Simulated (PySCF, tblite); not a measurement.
**C6H11FSeSi: geometry, infrared bands and NMR shifts**

What infrared bands and NMR shifts should C6H11FSeSi (`C#C[Si@@H](F)[Se]CCCC`) show?

Programs: tblite 0.8.0 and PySCF 2.14.0, with density-fitted response routines of our own. Each step states its level of theory. These are calculated values for one molecule in the gas phase, unless marked as measured. Atoms count from 0, in the outputs and in this text.

## (1) Starting geometry

20 atoms, charge 0, multiplicity 1; geometry from: force field or distance geometry start.

Bonds of the start (Å): C0–C1 1.21, C1–Si2 1.81, Si2–F3 1.67, Si2–Se4 2.24, Se4–C5 1.91, C5–C6 1.50, C6–C7 1.51, C7–C8 1.52, C0–H9 1.07, Si2–H10 1.48, C5–H11 1.11, C5–H12 1.12, C6–H13 1.12, C6–H14 1.10, C7–H15 1.12, C7–H16 1.11, C8–H17 1.11, C8–H18 1.14, C8–H19 1.11.

## (2) Geometry optimisation with GFN2-xTB

What the job is given:

```
{"job": {"kind": "relax", "xc": "GFN2-xTB", "basis": "xTB"}, "charge": 0, "multiplicity": 1}
C      4.588800     1.420500     0.576700
C      3.936500     0.528100     0.082600
Si     3.004400    -0.836500    -0.649300
F      2.518200    -1.844800     0.596200
Se     1.351500    -0.162400    -1.999800
C     -0.175600     0.650400    -1.180900
C     -1.095000    -0.324200    -0.499900
C     -2.277300     0.358800     0.148800
C     -3.214700    -0.619500     0.833600
H      5.145400     2.235000     1.000200
H      3.950700    -1.635000    -1.463900
H     -0.731000     1.201900    -1.961200
H      0.142200     1.408800    -0.426000
H     -0.524400    -0.804500     0.335900
H     -1.418600    -1.106300    -1.200900
H     -2.843200     0.993300    -0.581200
H     -1.901900     1.048300     0.928400
H     -2.667600    -1.313200     1.503600
H     -3.961200    -0.030400     1.458300
H     -3.832200    -1.157900     0.085900
```

On the command line:

```sh
$ OMP_NUM_THREADS=1 python probes_run.py task.json out
```

The driver reads the jobs from task.json and runs them one after another.

Standard output:

```text
step      E/eV     max force
  0    -764.25179    1.980
  1    -764.43424    2.848
  2    -764.37171    5.197
  3    -764.51997    0.406
  4    -764.53313    0.292
  5    -764.55169    0.448
  6    -764.56075    0.329
  7    -764.57407    0.218
  8    -764.58241    0.194
  9    -764.58935    0.177
 10    -764.59477    0.162
 11    -764.60028    0.161
 12    -764.60467    0.161
 13    -764.60775    0.145
 14    -764.61076    0.154
 15    -764.61541    0.207
 16    -764.62189    0.240
 17    -764.62874    0.218
 18    -764.63448    0.170
 19    -764.63940    0.156
 20    -764.64496    0.211
 21    -764.65234    0.255
 22    -764.65949    0.214
 23    -764.66413    0.129
 24    -764.66724    0.094
 25    -764.66996    0.131
 26    -764.67198    0.109
 27    -764.67349    0.097
 28    -764.67493    0.096
 29    -764.67663    0.096
 30    -764.67848    0.108
 31    -764.68005    0.085
 32    -764.68126    0.068
 33    -764.68235    0.074
 34    -764.68349    0.081
 35    -764.68473    0.076
 36    -764.68609    0.087
 37    -764.68751    0.076
 38    -764.68886    0.075
 39    -764.68996    0.075
 40    -764.69086    0.073
 41    -764.69184    0.087
 42    -764.69312    0.080
 43    -764.69458    0.098
 44    -764.69579    0.070
 45    -764.69667    0.070
 46    -764.69747    0.070
 47    -764.69830    0.070
 48    -764.69900    0.051
 49    -764.69949    0.052
 50    -764.69989    0.053
 51    -764.70030    0.058
 52    -764.70068    0.052
 53    -764.70093    0.037
 54    -764.70110    0.026
 55    -764.70127    0.037
 56    -764.70152    0.052
 57    -764.70187    0.053
 58    -764.70226    0.043
 59    -764.70260    0.048
 60    -764.70285    0.043
 61    -764.70309    0.038
 62    -764.70335    0.036
 63    -764.70362    0.040
 64    -764.70388    0.036
 65    -764.70410    0.030
 66    -764.70428    0.030
 67    -764.70441    0.030
 68    -764.70449    0.022
 69    -764.70455    0.017
 70    -764.70461    0.021
 71    -764.70470    0.043
 72    -764.70480    0.034
 73    -764.70489    0.028
 74    -764.70495    0.018
 75    -764.70500    0.020
 76    -764.70507    0.041
 77    -764.70516    0.033
 78    -764.70525    0.022
 79    -764.70532    0.019
 80    -764.70538    0.025
 81    -764.70546    0.035
 82    -764.70556    0.032
 83    -764.70568    0.027
 84    -764.70583    0.029
 85    -764.70599    0.045
 86    -764.70619    0.048
 87    -764.70642    0.034
 88    -764.70665    0.027
 89    -764.70689    0.035
 90    -764.70712    0.043
 91    -764.70732    0.031
 92    -764.70747    0.028
 93    -764.70757    0.020
 94    -764.70764    0.022
 95    -764.70770    0.017
 96    -764.70775    0.020
 97    -764.70779    0.015
 98    -764.70784    0.019
 99    -764.70788    0.018
100    -764.70794    0.023
101    -764.70801    0.028
102    -764.70809    0.023
103    -764.70818    0.028
104    -764.70827    0.026
105    -764.70836    0.027
106    -764.70844    0.078
107    -764.70854    0.031
108    -764.70868    0.025
109    -764.70879    0.041
110    -764.70896    0.051
111    -764.70909    0.031
112    -764.70916    0.017
113    -764.70920    0.017
114    -764.70924    0.021
115    -764.70930    0.022
116    -764.70936    0.016
117    -764.70941    0.020
118    -764.70945    0.025
119    -764.70950    0.025
120    -764.70955    0.016
121    -764.70959    0.013
122    -764.70962    0.016
123    -764.70965    0.026
124    -764.70969    0.029
125    -764.70973    0.019
126    -764.70976    0.010
127    -764.70978    0.017
128    -764.70981    0.020
129    -764.70985    0.021
130    -764.70990    0.014
131    -764.70996    0.017
132    -764.71002    0.021
133    -764.71010    0.026
134    -764.71019    0.027
135    -764.71027    0.025
136    -764.71037    0.026
137    -764.71047    0.034
138    -764.71060    0.058
139    -764.71079    0.062
140    -764.71100    0.060
141    -764.71123    0.041
142    -764.71142    0.028
143    -764.71158    0.052
144    -764.71169    0.027
145    -764.71183    0.033
146    -764.71198    0.026
147    -764.71213    0.027
148    -764.71229    0.035
149    -764.71249    0.034
150    -764.71280    0.045
151    -764.71327    0.059
152    -764.71374    0.090
153    -764.71437    0.066
154    -764.71488    0.058
155    -764.71548    0.055
156    -764.71591    0.056
157    -764.71627    0.042
158    -764.71642    0.080
159    -764.71655    0.036
160    -764.71666    0.051
161    -764.71677    0.027
162    -764.71684    0.040
163    -764.71692    0.035
164    -764.71699    0.026
165    -764.71707    0.020
166    -764.71715    0.019
167    -764.71720    0.017
168    -764.71723    0.014
169    -764.71727    0.013
170    -764.71730    0.016
171    -764.71733    0.017
172    -764.71737    0.026
173    -764.71744    0.027
174    -764.71753    0.022
175    -764.71759    0.019
176    -764.71766    0.022
177    -764.71774    0.024
178    -764.71785    0.027
179    -764.71803    0.029
180    -764.71828    0.053
181    -764.71855    0.057
182    -764.71881    0.053
183    -764.71843    0.300
184    -764.71929    0.049
185    -764.71957    0.103
186    -764.72001    0.078
187    -764.72063    0.177
188    -764.72133    0.125
189    -764.72193    0.097
190    -764.72257    0.091
191    -764.72332    0.040
192    -764.72431    0.161
193    -764.72504    0.122
194    -764.72549    0.084
195    -764.72582    0.106
196    -764.72628    0.042
197    -764.72651    0.028
198    -764.72698    0.030
199    -764.72715    0.039
200    -764.72738    0.035
201    -764.72756    0.043
202    -764.72774    0.037
203    -764.72794    0.037
204    -764.72813    0.038
205    -764.72828    0.058
206    -764.72840    0.029
207    -764.72854    0.054
208    -764.72878    0.114
209    -764.72907    0.062
210    -764.72950    0.056
211    -764.72992    0.080
212    -764.73050    0.064
213    -764.73123    0.077
214    -764.73252    0.093
215    -764.73204    0.162
216    -764.73323    0.369
217    -764.73344    0.214
218    -764.73465    0.042
219    -764.73511    0.118
220    -764.73569    0.067
221    -764.73680    0.048
222    -764.73720    0.044
223    -764.73765    0.057
224    -764.73796    0.074
225    -764.73823    0.054
226    -764.73858    0.044
227    -764.73882    0.048
228    -764.73906    0.034
229    -764.73924    0.035
230    -764.73944    0.043
231    -764.73965    0.039
232    -764.73982    0.026
233    -764.73996    0.026
234    -764.74010    0.030
235    -764.74025    0.025
236    -764.74040    0.024
237    -764.74051    0.020
238    -764.74059    0.020
239    -764.74067    0.020
240    -764.74074    0.018
241    -764.74080    0.015
242    -764.74084    0.014
243    -764.74087    0.012
244    -764.74090    0.015
245    -764.74093    0.016
246    -764.74096    0.016
247    -764.74100    0.014
248    -764.74103    0.012
249    -764.74105    0.009
```

Along the way: (not every step is listed) (the energy doesn't fall at every step)

```tsv
step	energy from step 0 (eV)	largest force (eV/Å)
0	0.0000	1.9795
1	-0.1825	2.8481
2	-0.1199	5.1969
3	-0.2682	0.4056
4	-0.2813	0.2920
5	-0.2999	0.4484
6	-0.3090	0.3287
7	-0.3223	0.2184
8	-0.3306	0.1937
31	-0.4283	0.0849
54	-0.4493	0.0257
77	-0.4534	0.0333
100	-0.4561	0.0228
123	-0.4579	0.0259
146	-0.4602	0.0263
169	-0.4655	0.0135
192	-0.4725	0.1615
215	-0.4802	0.1616
238	-0.4888	0.0203
244	-0.4891	0.0154
245	-0.4891	0.0161
246	-0.4892	0.0159
247	-0.4892	0.0142
248	-0.4892	0.0115
249	-0.4893	0.0095
```

Close pairs (by a distance rule), those that changed most:

```tsv
bond	before (Å)	after (Å)	change (Å)
Se4–C5	1.914	1.979	+0.065
Si2–F3	1.675	1.613	-0.061
C8–H18	1.138	1.087	-0.050
C1–Si2	1.807	1.847	+0.040
Si2–Se4	2.238	2.277	+0.039
Si2–H10	1.482	1.449	-0.033
C7–H15	1.121	1.092	-0.028
C6–H13	1.120	1.093	-0.027
```

The next job starts from the end point, and lists it.

## (3) Infrared spectrum with GFN2-xTB

What the job is given:

```
{"job": {"kind": "ir", "xc": "GFN2-xTB", "basis": "xTB"}, "charge": 0, "multiplicity": 1}
C      2.652588     1.107965     1.212333
C      2.717427     0.225724     0.398395
Si     2.739438    -1.078962    -0.908830
F      2.215480    -2.421581    -0.184028
Se     1.344279    -0.501617    -2.613844
C      0.029000     0.564307    -1.588520
C     -0.749342    -0.272868    -0.591581
C     -1.772361     0.576185     0.160339
C     -2.543939    -0.251317     1.180949
H      2.610443     1.865934     1.941090
H      4.055430    -1.394771    -1.425534
H     -0.630524     1.002015    -2.339663
H      0.585296     1.362083    -1.092950
H     -0.059361    -0.722459     0.127609
H     -1.262061    -1.083559    -1.114888
H     -2.470950     1.018328    -0.553636
H     -1.255642     1.392875     0.670281
H     -1.864372    -0.684296     1.911378
H     -3.266369     0.367539     1.707936
H     -3.079610    -1.060846     0.690432
```

Standard output:

```text
mode    cm-1     km/mol
  1      22.4      0.86
  2      41.2      0.24
  3      57.5      0.06
  4      85.2      0.20
  5     108.3      0.36
  6     130.5      0.74
  7     140.2      4.56
  8     157.8     10.73
  9     179.2      0.94
 10     233.4      0.05
 11     260.0      7.68
 12     273.4      4.83
 13     297.1     30.83
 14     367.7     63.64
 15     387.5      1.15
 16     577.1     99.18
 17     617.9      2.87
 18     634.6    184.17
 19     682.5     54.52
 20     685.0     38.00
 21     691.3    172.88
 22     753.0      8.10
 23     801.4      2.85
 24     808.3    239.91
 25     917.2      2.34
 26     939.2      4.25
 27    1035.5      1.28
 28    1064.7      0.66
 29    1099.9      0.40
 30    1116.7      1.82
 31    1202.6     27.24
 32    1206.7      2.82
 33    1260.4      0.89
 34    1281.2      1.38
 35    1302.1      5.68
 36    1361.9      5.19
 37    1416.5      1.36
 38    1436.8      0.55
 39    1483.8      0.17
 40    1495.6      0.28
 41    1502.7      3.25
 42    1505.1      1.62
 43    2208.1     38.90
 44    2363.0    224.58
 45    2954.0      3.88
 46    2959.5      1.58
 47    2968.1     21.44
 48    2972.5     22.51
 49    2977.1     41.67
 50    2983.1     59.88
 51    3035.3     44.28
 52    3035.8     52.00
 53    3041.2     25.72
 54    3357.4      0.11
```

Which atoms move in the most intense modes:

```tsv
cm⁻¹	km/mol	atoms
368	63.6	Si2 63 %, Se4 18 %
577	99.2	H10 86 %
635	184.2	H10 82 %
682	54.5	H9 68 %, C0 16 %
691	172.9	Si2 42 %, C0 22 %, C1 14 %, H9 13 %
808	239.9	F3 53 %, Si2 44 %
2363	224.6	H10 97 %
2983	59.9	H15 40 %, H16 28 %, H14 13 %
```

## (4) Nuclear shieldings: PBE0/pcSseg-1

The job, as its differences from that of step 3:

```diff
@@ -1,2 +1,2 @@
-{"job": {"kind": "ir", "xc": "GFN2-xTB", "basis": "xTB"}, "charge": 0, "multiplicity": 1}
+{"job": {"kind": "nmr", "xc": "PBE0", "basis": "pcSseg-1"}, "charge": 0, "multiplicity": 1}
 C      2.652588     1.107965     1.212333
```

With the program's defaults for keys left out, this is: GIAO PBE0/pcSseg-1 NMR shielding, non-relativistic, gas phase.

Standard output:

```text
coarse grid: 77320 points
cycle   1  E = -3024.9825195393  dE = -2.057e-01  |g| = 9.361e-01  |ddm| = 4.173e+00
cycle   2  E = -3024.9194541352  dE =  6.307e-02  |g| = 1.019e+00  |ddm| = 1.349e+00
cycle   3  E = -3025.0799250978  dE = -1.605e-01  |g| = 2.229e-01  |ddm| = 8.951e-01
cycle   4  E = -3025.0871519333  dE = -7.227e-03  |g| = 5.061e-02  |ddm| = 1.875e-01
cycle   5  E = -3025.0876293896  dE = -4.775e-04  |g| = 1.818e-02  |ddm| = 5.560e-02
cycle   6  E = -3025.0876934054  dE = -6.402e-05  |g| = 9.218e-03  |ddm| = 1.796e-02
cycle   7  E = -3025.0877140355  dE = -2.063e-05  |g| = 1.396e-03  |ddm| = 6.588e-03
cycle   8  E = -3025.0877144484  dE = -4.129e-07  |g| = 3.930e-04  |ddm| = 1.385e-03
final grid: 162944 points
cycle   9  E = -3025.0876736198  dE = -8.852e-08  |g| = 5.025e-04  |ddm| = 2.454e-03
cycle  10  E = -3025.0876735226  dE =  9.723e-08  |g| = 7.934e-04  |ddm| = 1.052e-03
cycle  11  E = -3025.0876736775  dE = -1.549e-07  |g| = 1.924e-04  |ddm| = 6.535e-04
cycle  12  E = -3025.0876736868  dE = -9.293e-09  |g| = 1.357e-05  |ddm| = 1.346e-04
cycle  13  E = -3025.0876736868  dE = -2.456e-11  |g| = 7.036e-06  |ddm| = 2.018e-05
converged SCF energy = -3025.0876736868

GIAO shielding tensors (ppm)
atom      isotropic    diamagn.    paramagn.     s11        s22        s33       span
  0 C       80.670     260.774    -180.103     -4.893      9.113    237.791    242.685
  1 C      101.987     262.929    -160.942      2.637     13.365    289.959    287.321
  2 Si     347.793     877.320    -529.527    257.500    387.964    397.913    140.413
  3 F      330.324     470.340    -140.016    294.760    330.625    365.588     70.828
  4 Se    1741.288    3002.108   -1260.820   1419.584   1821.731   1982.549    562.965
  5 C      151.783     250.722     -98.939    129.841    150.354    175.155     45.314
  6 C      142.957     253.191    -110.234    115.839    135.073    177.959     62.120
  7 C      157.848     249.723     -91.875    144.694    154.852    173.996     29.302
  8 C      170.172     246.745     -76.573    158.541    163.845    188.128     29.587
  9 H       29.345      33.359      -4.014     23.915     25.182     38.938     15.023
 10 H       25.989      24.395       1.594     22.004     23.272     32.691     10.687
 11 H       29.278      32.346      -3.068     22.470     29.056     36.308     13.838
 12 H       28.613      34.510      -5.897     23.611     28.546     33.681     10.070
 13 H       29.997      37.774      -7.776     24.389     31.225     34.377      9.989
 14 H       29.911      34.758      -4.847     24.981     31.421     33.330      8.349
 15 H       30.459      32.388      -1.929     25.313     30.486     35.578     10.265
 16 H       30.408      34.503      -4.095     25.638     31.140     34.446      8.808
 17 H       30.688      31.437      -0.749     26.032     29.924     36.108     10.076
 18 H       30.472      28.383       2.090     25.684     27.361     38.372     12.689
 19 H       30.708      29.871       0.837     26.372     28.945     36.807     10.435
```

Wall time 84 s (1 thread of Arm Neoverse V1, shared host); peak memory 1.1 GiB.

The references, computed at this level on geometries of the same kind, shield at (ppm): 1H TMS 31.72, 13C TMS 186.9, 29Si TMS 349.2, 19F CFCl3 170.9, 77Se Me2Se 1758. Their shielding less the atom's gives the shift. The references are single molecules in the gas phase, so shifts against H2O, NH3, PH3, H3PO4 or CFCl3 are not on the usual liquid scales and can be off by tens of ppm. Atoms listed in one row are averaged.

```tsv
atoms	environment	σ (ppm)	δ (ppm)
C0	terminal alkyne carbon	80.7	106.3
C1	alkyne carbon	102.0	84.9
C6	sp3 CH2	143.0	44.0
C5	sp3 CH2 bonded to Se	151.8	35.1
C7	sp3 CH2	157.8	29.1
C8	methyl carbon	170.2	16.8
H10	hydrogen on a silicon bonded to C, F, Se	25.99	5.73
H12	hydrogen on an sp3 CH2 bonded to Se	28.61	3.10
H11	hydrogen on an sp3 CH2 bonded to Se	29.28	2.44
H9	hydrogen on a terminal alkyne carbon	29.34	2.37
H14	hydrogen on an sp3 CH2	29.91	1.81
H13	hydrogen on an sp3 CH2	30.00	1.72
H16	hydrogen on an sp3 CH2	30.41	1.31
H15	hydrogen on an sp3 CH2	30.46	1.26
H17, H18, H19	hydrogen on a methyl carbon	30.62	1.09
Si2	silicon bonded to C, F, Se, H	347.8	1.4
F3	fluorine bonded to Si	330.3	-159.4
Se4	selenium bonded to C, Si	1741	17
```

The run also stored atomic charges by several schemes (e):

```tsv
atoms	Mulliken	IAO	Hirshfeld	ESP fit
C0	-0.15	-0.17	-0.06	-0.23
C1	-0.23	-0.35	-0.15	-0.15
Si2	1.04	1.06	0.40	0.40
F3	-0.41	-0.53	-0.20	-0.23
Se4	-0.35	-0.11	-0.04	-0.17
C5	-0.29	-0.34	-0.07	-0.46
C6	-0.24	-0.25	-0.07	0.20
C7	-0.28	-0.25	-0.06	0.24
C8	-0.26	-0.42	-0.11	-0.36
```

Mayer bond orders: C0–C1 2.53, C1–Si2 0.92, Si2–F3 0.94, Si2–Se4 0.99, Se4–C5 1.03, C5–C6 1.00, C6–C7 1.02, C7–C8 1.06.

## (5) What came out

| quantity | value |
| --- | --- |
| strongest single infrared mode (GFN2-xTB) | 808 cm⁻¹, 240 km/mol |
| zero-point energy (GFN2-xTB) | 95.0 kcal/mol |
| 13C shifts against TMS (PBE0/pcSseg-1) | 106.3, 84.9, 44.0, 35.1, 29.1, 16.8 ppm |
| 1H shifts against TMS (PBE0/pcSseg-1, means over atoms taken as alike) | 5.73, 3.10, 2.44, 2.37, 1.81, 1.72, 1.31, 1.26, 1.09 ppm |
| 29Si shifts against TMS (PBE0/pcSseg-1) | 1.4 ppm |
| 19F shifts against CFCl3 (PBE0/pcSseg-1) | -159.4 ppm |
| 77Se shifts against Me2Se (PBE0/pcSseg-1) | 17 ppm |

**Reading.** Over 249 steps the energy fell by 0.489 eV; of the close pairs, Se4–C5 changed most, 1.914 to 1.979 Å. No mode is imaginary among the 54: a minimum at this level. The strongest single mode, at 808 cm⁻¹, moves mainly F3 and Si2. GFN2-xTB is a fitted tight-binding method: band positions and strengths are rough. Its intensities can rank the bands wrongly. At PBE0/pcSseg-1: The largest span, 563 ppm, is at Se4, where the paramagnetic term is -1261 ppm. Spin-orbit coupling is left out, which matters for shieldings and couplings at and beside the heavy atoms.
